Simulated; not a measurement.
**Sn2Ge61P defect cell: relaxing cell and atoms**


Program: an electronic-structure code. Level of theory: DFT PBEsol, scalar-relativistic, plane waves, PAW, and further levels as typed in the inputs. These are calculated values, not measurements.

### 1 Starting point

Symmetry: P1, No. 1, triclinic system. Conventional cell: a = 11.353 Å, b = 11.353 Å, c = 11.353 Å, α = 90.00°, β = 90.00°, γ = 90.00°. Sn (site symmetry 1) has 4 Ge at 2.44 to 2.47 Å as nearest neighbours. Sn (site symmetry 1) is surrounded by 4 Ge at 2.45 to 2.47 Å. Around P (site symmetry 1) lie 4 Ge at 2.45 to 2.47 Å. Around Ge (site symmetry 1) lie 4 Ge at 2.44 to 2.47 Å. Around Ge (site symmetry 1) lie 4 Ge at 2.46 to 2.48 Å. Ge (site symmetry 1) is surrounded by 4 Ge at 2.44 to 2.48 Å. Ge (site symmetry 1) has 3 Ge at 2.45 to 2.46 Å and 1 P at 2.46 Å as nearest neighbours. Only part of the 64 independent sites is listed.

As a file:

```
CELL_PARAMETERS angstrom
11.35347 0.00000 0.00000
0.00000 11.35347 0.00000
0.00000 0.00000 11.35347
ATOMIC_POSITIONS crystal
Sn 0.00039 0.74971 0.25214
Sn 0.99978 0.00010 0.50139
P 0.99920 0.99948 0.00017
Ge 0.99971 0.24895 0.24982
Ge 0.24968 0.00053 0.24853
Ge 0.24938 0.25101 0.00164
Ge 0.12367 0.12557 0.12414
Ge 0.12425 0.37423 0.37463
Ge 0.37588 0.12563 0.37505
Ge 0.37468 0.37500 0.12491
Ge 0.00070 0.24944 0.74999
Ge 0.24991 0.99995 0.75022
Ge 0.25017 0.25118 0.49992
Ge 0.12638 0.12473 0.62458
Ge 0.12509 0.37531 0.87524
Ge 0.37614 0.12600 0.87544
Ge 0.37470 0.37491 0.62624
Ge 0.00019 0.49885 0.99939
Ge 0.24949 0.50101 0.24991
Ge 0.25199 0.75058 0.00011
Ge 0.12462 0.62586 0.12479
Ge 0.12427 0.87550 0.37501
Ge 0.37605 0.62494 0.37248
Ge 0.37570 0.87335 0.12636
Ge 0.00160 0.49962 0.49897
Ge 0.99877 0.75077 0.74982
Ge 0.24947 0.49979 0.75184
Ge 0.25031 0.75066 0.50068
Ge 0.12590 0.62593 0.62437
Ge 0.12481 0.87433 0.87437
Ge 0.37601 0.62456 0.87493
Ge 0.37439 0.87448 0.62569
Ge 0.49961 0.99958 0.00043
Ge 0.50044 0.25070 0.25015
Ge 0.74846 0.00056 0.25044
Ge 0.75090 0.24925 0.00222
Ge 0.62391 0.12564 0.12504
Ge 0.62457 0.37572 0.37475
Ge 0.87294 0.12397 0.37540
Ge 0.87697 0.37370 0.12499
Ge 0.50128 0.00053 0.49967
Ge 0.49875 0.24843 0.74934
Ge 0.74968 0.99802 0.74851
Ge 0.75027 0.24964 0.49934
Ge 0.62464 0.12428 0.62582
Ge 0.62644 0.37683 0.87563
Ge 0.87566 0.12629 0.87653
Ge 0.87629 0.37607 0.62444
Ge 0.49859 0.50077 0.99992
Ge 0.49995 0.74922 0.24885
Ge 0.75124 0.50041 0.24906
Ge 0.75034 0.75027 0.00046
Ge 0.62697 0.62497 0.12387
Ge 0.62503 0.87443 0.37548
Ge 0.87519 0.62531 0.37450
Ge 0.87536 0.87455 0.12546
Ge 0.49973 0.49901 0.50044
Ge 0.49938 0.75127 0.75039
Ge 0.75041 0.50009 0.74995
Ge 0.74790 0.75108 0.49928
Ge 0.62584 0.62444 0.62487
Ge 0.62480 0.87409 0.87485
Ge 0.87542 0.62464 0.87389
Ge 0.87450 0.87522 0.62601
```

### 2 Relaxing cell and atoms: Sn2Ge61P defect cell, no spin

input.yaml reads:

```yaml
crystal:
  lattice:
    - [11.35347024, 0.0, 0.0]
    - [0.0, 11.35347024, 0.0]
    - [0.0, 0.0, 11.35347024]
  atoms:
    - { symbol: Sn, position: [0.0003886279, 0.7497085736, 0.252140994] }
    - { symbol: Sn, position: [-0.0002220397, 9.6543e-05, 0.5013938303] }
    - { symbol: P, position: [-0.000800841, -0.0005211065, 0.0001652387] }
    - { symbol: Ge, position: [-0.0002905455, 0.2489494273, 0.2498195472] }
    - { symbol: Ge, position: [0.2496839478, 0.0005315305, 0.2485336743] }
    - { symbol: Ge, position: [0.2493832907, 0.2510141313, 0.0016359148] }
    - { symbol: Ge, position: [0.1236689712, 0.1255679739, 0.1241362924] }
    - { symbol: Ge, position: [0.124245294, 0.3742320593, 0.3746278601] }
    - { symbol: Ge, position: [0.3758776522, 0.1256274921, 0.3750520935] }
    - { symbol: Ge, position: [0.3746800001, 0.3750028968, 0.1249066977] }
    - { symbol: Ge, position: [0.0006985118, 0.2494437193, 0.7499945436] }
    - { symbol: Ge, position: [0.2499109809, -4.60724e-05, 0.7502195079] }
    - { symbol: Ge, position: [0.2501740966, 0.2511757186, 0.499923481] }
    - { symbol: Ge, position: [0.1263753789, 0.1247306083, 0.6245792199] }
    - { symbol: Ge, position: [0.125088729, 0.3753130659, 0.8752374714] }
    - { symbol: Ge, position: [0.3761379458, 0.1260035196, 0.8754354972] }
    - { symbol: Ge, position: [0.3747037591, 0.3749113801, 0.626244904] }
    - { symbol: Ge, position: [0.000194878, 0.4988454868, -0.0006073608] }
    - { symbol: Ge, position: [0.2494913333, 0.5010148481, 0.2499056113] }
    - { symbol: Ge, position: [0.2519906749, 0.7505783425, 0.0001099284] }
    - { symbol: Ge, position: [0.1246162372, 0.6258562838, 0.1247879845] }
    - { symbol: Ge, position: [0.124274122, 0.8755004045, 0.3750112374] }
    - { symbol: Ge, position: [0.3760473104, 0.6249351799, 0.3724812212] }
    - { symbol: Ge, position: [0.3756952644, 0.8733461084, 0.1263553179] }
    - { symbol: Ge, position: [0.0016042361, 0.4996238759, 0.4989741446] }
    - { symbol: Ge, position: [-0.001230526, 0.7507686237, 0.7498219767] }
    - { symbol: Ge, position: [0.2494729718, 0.4997855989, 0.7518395386] }
    - { symbol: Ge, position: [0.2503055624, 0.7506568273, 0.5006842909] }
    - { symbol: Ge, position: [0.1258970131, 0.6259348256, 0.6243742297] }
    - { symbol: Ge, position: [0.1248104652, 0.8743299315, 0.874373616] }
    - { symbol: Ge, position: [0.3760054263, 0.6245580598, 0.8749302844] }
    - { symbol: Ge, position: [0.3743897669, 0.874477338, 0.6256942705] }
    - { symbol: Ge, position: [0.4996076706, -0.0004246457, 0.0004347197] }
    - { symbol: Ge, position: [0.5004408232, 0.2506979563, 0.2501504073] }
    - { symbol: Ge, position: [0.7484553261, 0.0005551576, 0.2504389224] }
    - { symbol: Ge, position: [0.7508967634, 0.2492544406, 0.002220297] }
    - { symbol: Ge, position: [0.6239145291, 0.1256402917, 0.1250404768] }
    - { symbol: Ge, position: [0.6245709394, 0.3757188396, 0.3747521197] }
    - { symbol: Ge, position: [0.8729428124, 0.1239718752, 0.3754030997] }
    - { symbol: Ge, position: [0.8769711732, 0.3736953247, 0.1249850748] }
    - { symbol: Ge, position: [0.5012777887, 0.0005345241, 0.4996691577] }
    - { symbol: Ge, position: [0.498747586, 0.2484311834, 0.7493412536] }
    - { symbol: Ge, position: [0.7496755093, -0.0019809962, 0.7485082314] }
    - { symbol: Ge, position: [0.7502674499, 0.2496397645, 0.4993351543] }
    - { symbol: Ge, position: [0.624641062, 0.1242842499, 0.6258169451] }
    - { symbol: Ge, position: [0.6264444518, 0.3768264156, 0.8756251814] }
    - { symbol: Ge, position: [0.875658083, 0.1262886769, 0.8765312048] }
    - { symbol: Ge, position: [0.8762905348, 0.3760677646, 0.6244410057] }
    - { symbol: Ge, position: [0.4985910048, 0.5007725856, -8.26465e-05] }
    - { symbol: Ge, position: [0.4999509656, 0.7492166089, 0.2488541376] }
    - { symbol: Ge, position: [0.7512350115, 0.5004096554, 0.2490619321] }
    - { symbol: Ge, position: [0.7503438778, 0.750269169, 0.0004596388] }
    - { symbol: Ge, position: [0.6269670381, 0.6249694348, 0.1238729233] }
    - { symbol: Ge, position: [0.6250321863, 0.8744306969, 0.375483172] }
    - { symbol: Ge, position: [0.8751854433, 0.6253051946, 0.3745005482] }
    - { symbol: Ge, position: [0.8753643633, 0.8745505726, 0.1254555958] }
    - { symbol: Ge, position: [0.4997348783, 0.4990149211, 0.5004390936] }
    - { symbol: Ge, position: [0.499378081, 0.7512717531, 0.7503901505] }
    - { symbol: Ge, position: [0.7504119491, 0.5000892633, 0.7499477235] }
    - { symbol: Ge, position: [0.7478978253, 0.7510764731, 0.4992831161] }
    - { symbol: Ge, position: [0.6258422639, 0.6244376076, 0.624873936] }
    - { symbol: Ge, position: [0.6248025363, 0.8740853059, 0.8748487607] }
    - { symbol: Ge, position: [0.87541956, 0.6246351968, 0.8738866106] }
    - { symbol: Ge, position: [0.8744951186, 0.8752200361, 0.6260104418] }
scf:
  occupations: { method: gaussian, width: 0.05 }
output:
  forces: true
  stress: false
  eigenvalues: true
hamiltonian:
  xc: pbesol
relax:
  f_tol: 0.01
  max_steps: 80
  cell: { stress_tol: 0.03, fix: [a, b, angles] }
kpoints:
  mp_grid: { grid: [2, 2, 2] }
```

Run with:

```
> dft run input.yaml --threads 8 --pin off --max-ram 24576MiB --backend cpu --events-out ev --progress --plain --runs-dir out
```

Output:

```text
Warning: RAYON_NUM_THREADS=8 ignored (pool sized by the plan → 8); use --threads N
Engine: dft, x86_64-unknown-linux-gnu
Pseudopotentials: kind: paw
Pseudopotential: Sn, paw, valence charge 14, recommended cutoff 420 eV (normal), Sn.paw
Pseudopotential: P, paw, valence charge 5, recommended cutoff 420 eV (normal), P.paw
Pseudopotential: Ge, paw, valence charge 14, recommended cutoff 420 eV (normal), Ge.paw
Functional definition: PBEsol
  exchange = pbesol_x
  correlation = pbesol_c
Crystal: 64 atoms, lattice volume = 1463.477 Å³
Basis set: ecut = 420 eV, 28425 PW (Γ), exchange–correlation on 160×160×160 points (8 copies of the dense FFT grid, shifted against one another)
Bands: 533, of which v1, the nominal top of the filled ones, is band 444 counted from 1 (443 counted from 0)
Symmetry: 1 space group operations
Space group: P1 (ITA 1), of the structure as read, at distance tolerance 1.1e-4 Å
k-points: 8
Non-local potential: Sn, projectors of the file, l = 0: 2, l = 1: 2, l = 2: 2, l = 3: 2
Non-local potential: P, projectors of the file, l = 0: 2, l = 1: 2, l = 2: 2
Non-local potential: Ge, projectors of the file, l = 0: 2, l = 1: 2, l = 2: 3, l = 3: 1
PAW form: soft (Blöchl's): semilocal exchange-correlation on the pseudo side does not see the compensation charge
PAW frozen core: Sn, regenerated for the run's functional, and the local potential with it (the file was generated under x = pbe(κ = 0.804, μ = 0.2195149727645171), c = pbe(β = 0.06672455060314922))
PAW frozen core: P, regenerated for the run's functional, and the local potential with it (the file was generated under x = pbe(κ = 0.804, μ = 0.2195149727645171), c = pbe(β = 0.06672455060314922))
PAW frozen core: Ge, regenerated for the run's functional, and the local potential with it (the file was generated under x = pbe(κ = 0.804, μ = 0.2195149727645171), c = pbe(β = 0.06672455060314922))
PAW one-centre angular grid: Sn, 590 points (default); XC on 64 Gauss nodes
PAW one-centre angular grid: P, 110 points (default); XC on 64 Gauss nodes
PAW one-centre angular grid: Ge, 590 points (default); XC on 64 Gauss nodes
Initial density: superposition of atomic densities (neutral atoms: chi_scale 0, normalization atom), corrected by the library's trained network
Initial wavefunctions: pseudopotential atomic-orbital guess
Functional: x = pbesol(κ = 0.804, μ = 0.12345679012345678), c = pbesol(β = 0.046)
SCF iter   1: F=—  HF=-272100.796622 eV  |F-HF|=—  |Δ(HF+E_count)|=         —  Δρ=2.66e-3  dr2=1.30e-1  ethr=1.77e-3  ⟨swp⟩=6.5  Hψ=15409  notcnv=0  defer=101
preconditioner: auto → Resta (q_TF=auto, 2.510 Å⁻¹)  ε∞=2.7  [insulator: Δε(μ)=0.102 eV  Ē_g=22.147 eV  σ=0.050 eV  W_gap=0.85  n_scr=388 (ndim 8)  ℏωp=28.9 eV  f_vac=0.071  D(μ)=2.43/eV (n_scr^D=0)  ε∞_Penn≈2.7]
SCF iter   2: F=—  HF=-272100.734379 eV  |F-HF|=—  |Δ(HF+E_count)|=   6.22e-2  Δρ=1.60e-3  dr2=3.90e-2  ethr=1.47e-5  ⟨swp⟩=2.2  Hψ=5530  notcnv=0  defer=358
preconditioner: auto → LDOS  [insulator: Δε(μ)=0.099 eV  Ē_g=22.170 eV  σ=0.050 eV  W_gap=0.84  n_scr=388 (ndim 8)  ℏωp=28.9 eV  f_vac=0.068  D(μ)=2.94/eV (n_scr^D=6)  ε∞_Penn≈2.7  β→1.0]
SCF iter   3: F=—  HF=-272100.747210 eV  |F-HF|=—  |Δ(HF+E_count)|=   1.28e-2  Δρ=9.10e-4  dr2=4.72e-2  ethr=4.40e-6  ⟨swp⟩=2.0  Hψ=7168  notcnv=0  defer=358
SCF iter   4: F=—  HF=-272100.735511 eV  |F-HF|=—  |Δ(HF+E_count)|=   1.17e-2  Δρ=1.48e-4  dr2=1.02e-3  ethr=4.40e-6  ⟨swp⟩=2.1  Hψ=7136  notcnv=0  defer=358
SCF iter   5: F=—  HF=-272100.735530 eV  |F-HF|=—  |Δ(HF+E_count)|=   1.87e-5  Δρ=8.27e-5  dr2=4.63e-4  ethr=1.15e-7  ⟨swp⟩=3.0  Hψ=7527  notcnv=0  defer=358
SCF iter   6: F=—  HF=-272100.735433 eV  |F-HF|=—  |Δ(HF+E_count)|=   9.70e-5  Δρ=2.17e-5  dr2=2.51e-5  ethr=5.22e-8  ⟨swp⟩=2.0  Hψ=4703  notcnv=0  defer=358
SCF iter   7: F=—  HF=-272100.735425 eV  |F-HF|=—  |Δ(HF+E_count)|=   7.86e-6  Δρ=9.38e-6  dr2=6.53e-6  ethr=2.83e-9  ⟨swp⟩=2.1  Hψ=5374  notcnv=0  defer=521
[... 125 lines left out ...]
    - { symbol: Ge, position: [0.252274012730751, 0.25239750714065357, 0.4999033990580974] }
    - { symbol: Ge, position: [0.13185105810569445, 0.13244665162092636, 0.6312653984738561] }
    - { symbol: Ge, position: [0.1253054959320768, 0.37598299599544105, 0.8749288313504475] }
    - { symbol: Ge, position: [0.37683283236349974, 0.12530011936858065, 0.8757977363714311] }
    - { symbol: Ge, position: [0.37611022945506106, 0.3761802790233897, 0.6249408868587698] }
    - { symbol: Ge, position: [0.00013520808848087646, 0.4981027988641947, -0.0018067677054294721] }
    - { symbol: Ge, position: [0.25220098210466907, 0.49770659792860616, 0.2501830816221276] }
    - { symbol: Ge, position: [0.2511708634961251, 0.7506290431289837, -0.00010324308965214052] }
    - { symbol: Ge, position: [0.13182099225987798, 0.6166784656892358, 0.11790603022984161] }
    - { symbol: Ge, position: [0.13933487639229047, 0.8748213513513362, 0.37620859053541106] }
    - { symbol: Ge, position: [0.376449535686311, 0.6237065377031237, 0.375044537626142] }
    - { symbol: Ge, position: [0.3771113681888566, 0.8745825211395233, 0.12425860747641142] }
    - { symbol: Ge, position: [-3.270812474094969e-5, 0.49781142029291897, 0.502235620233914] }
    - { symbol: Ge, position: [-0.0020788784647525617, 0.7485512162742202, 0.752611820891653] }
    - { symbol: Ge, position: [0.2502605352781209, 0.5003246563541155, 0.7497339612780902] }
    - { symbol: Ge, position: [0.2549017190432874, 0.7475971074672728, 0.502471527406393] }
    - { symbol: Ge, position: [0.12526811643227537, 0.6258076568068335, 0.6257749812189289] }
    - { symbol: Ge, position: [0.12325719321491756, 0.876754353471256, 0.8763523446794848] }
    - { symbol: Ge, position: [0.3751695255148119, 0.6258294543470437, 0.8737921832060137] }
    - { symbol: Ge, position: [0.37592886829667116, 0.8748205016551731, 0.6267680196077978] }
    - { symbol: Ge, position: [0.4997968949482951, 4.310416964379434e-5, -0.00011868751296723241] }
    - { symbol: Ge, position: [0.4999104976344034, 0.25033192766423296, 0.2503547133490432] }
    - { symbol: Ge, position: [0.7465238251061957, 0.0038572836700625284, 0.24688813706400972] }
    - { symbol: Ge, position: [0.7504999548350216, 0.24981229335508431, 0.0016671971973026994] }
    - { symbol: Ge, position: [0.622010901654188, 0.12638095320577555, 0.12391624515547801] }
    - { symbol: Ge, position: [0.6229619745725236, 0.3752312255062112, 0.3752634906680893] }
    - { symbol: Ge, position: [0.8681199453963268, 0.13163139535688828, 0.3690064508866401] }
    - { symbol: Ge, position: [0.8749125660796736, 0.37695003307914615, 0.12438479908892569] }
    - { symbol: Ge, position: [0.5002834531121536, 3.267521514784964e-5, 0.4998074756304937] }
    - { symbol: Ge, position: [0.500252700831062, 0.2502144275809918, 0.7496659750463862] }
    - { symbol: Ge, position: [0.7484455276885491, -0.0018806010610467113, 0.7522499424548913] }
    - { symbol: Ge, position: [0.7478561824691514, 0.2520922767233338, 0.5000595287257663] }
    - { symbol: Ge, position: [0.6256590550479684, 0.12529412013059335, 0.6253906189150813] }
    - { symbol: Ge, position: [0.6256759861958449, 0.37437148233956696, 0.8745502674931307] }
    - { symbol: Ge, position: [0.8766056017978795, 0.12430422549822857, 0.8756902000386679] }
    - { symbol: Ge, position: [0.8748930284776668, 0.3730493855343273, 0.6268783105988172] }
    - { symbol: Ge, position: [0.5002683345396625, 0.5002282327208556, 8.529704768581297e-5] }
    - { symbol: Ge, position: [0.5002587741879282, 0.7496831367785499, 0.25032353823115167] }
    - { symbol: Ge, position: [0.7478140035262545, 0.49850823966669217, 0.2505010759303034] }
    - { symbol: Ge, position: [0.7490367374039145, 0.7510508979872624, -0.003459266639922837] }
    - { symbol: Ge, position: [0.6259668106834758, 0.6261545316964943, 0.12561329853519232] }
    - { symbol: Ge, position: [0.6256674102184235, 0.874614170198601, 0.3740991542747178] }
    - { symbol: Ge, position: [0.8681155776166938, 0.6189849537420196, 0.3815479529298473] }
    - { symbol: Ge, position: [0.8712999102680637, 0.8834778189636171, 0.11691246577733691] }
    - { symbol: Ge, position: [0.4998610893708102, 0.49978647430082623, 0.5000985496827475] }
    - { symbol: Ge, position: [0.49989695775615167, 0.7497034527552838, 0.750085385495945] }
    - { symbol: Ge, position: [0.749781183063189, 0.4996208054593651, 0.7499490772705615] }
    - { symbol: Ge, position: [0.7452688926641752, 0.7476152397924992, 0.5020472675180818] }
    - { symbol: Ge, position: [0.6226297758340158, 0.6235560654822403, 0.6260657243188262] }
    - { symbol: Ge, position: [0.6223265541391699, 0.8748941647475884, 0.8749719650137769] }
    - { symbol: Ge, position: [0.8748913760286374, 0.6232269722263896, 0.8758993651250935] }
    - { symbol: Ge, position: [0.868167497974594, 0.8679494112774915, 0.6306918142032811] }
```

It took 5 min on 8 threads of Intel Xeon 6975P-C (Granite Rapids), shared host; peak memory 18 GiB.

Relaxation path:

| step | E - E(step 1) (eV/cell) | largest force component (eV/Å) | pressure (GPa) | volume (Å³) |
| --- | --- | --- | --- | --- |
| 1 | 0.0000 | 1.9611 | 1.35 | 1463.48 |
| 2 | -0.8932 | 0.3123 | 0.20 | 1482.29 |
| 3 | -0.9477 | 0.1231 | 0.51 | 1476.04 |
| 4 | -0.9659 | 0.0244 | 0.43 | 1477.50 |
| 5 | -0.9661 | 0.0030 | 0.43 | 1477.48 |
| 6 | -0.9681 | 0.0030 | 0.43 | 1477.48 |

Step 1 is the start. Step 6 repeats the geometry before it on a plane-wave basis chosen anew for that cell, so its energy need not be comparable with the rows above.

|  | before | after | change |
| --- | --- | --- | --- |
| a (Å) | 11.353 | 11.353 | 0.0 % |
| b (Å) | 11.353 | 11.353 | 0.0 % |
| c (Å) | 11.353 | 11.462 | +1.0 % |
| volume (Å³/atom) | 22.87 | 23.09 | +1.0 % |
| shortest distance (Å) | 2.425 | 2.410 | -0.6 % |
| space group (0.01 Å) | P1 | P1 | same |

(Part 1 of 3 ends here.)
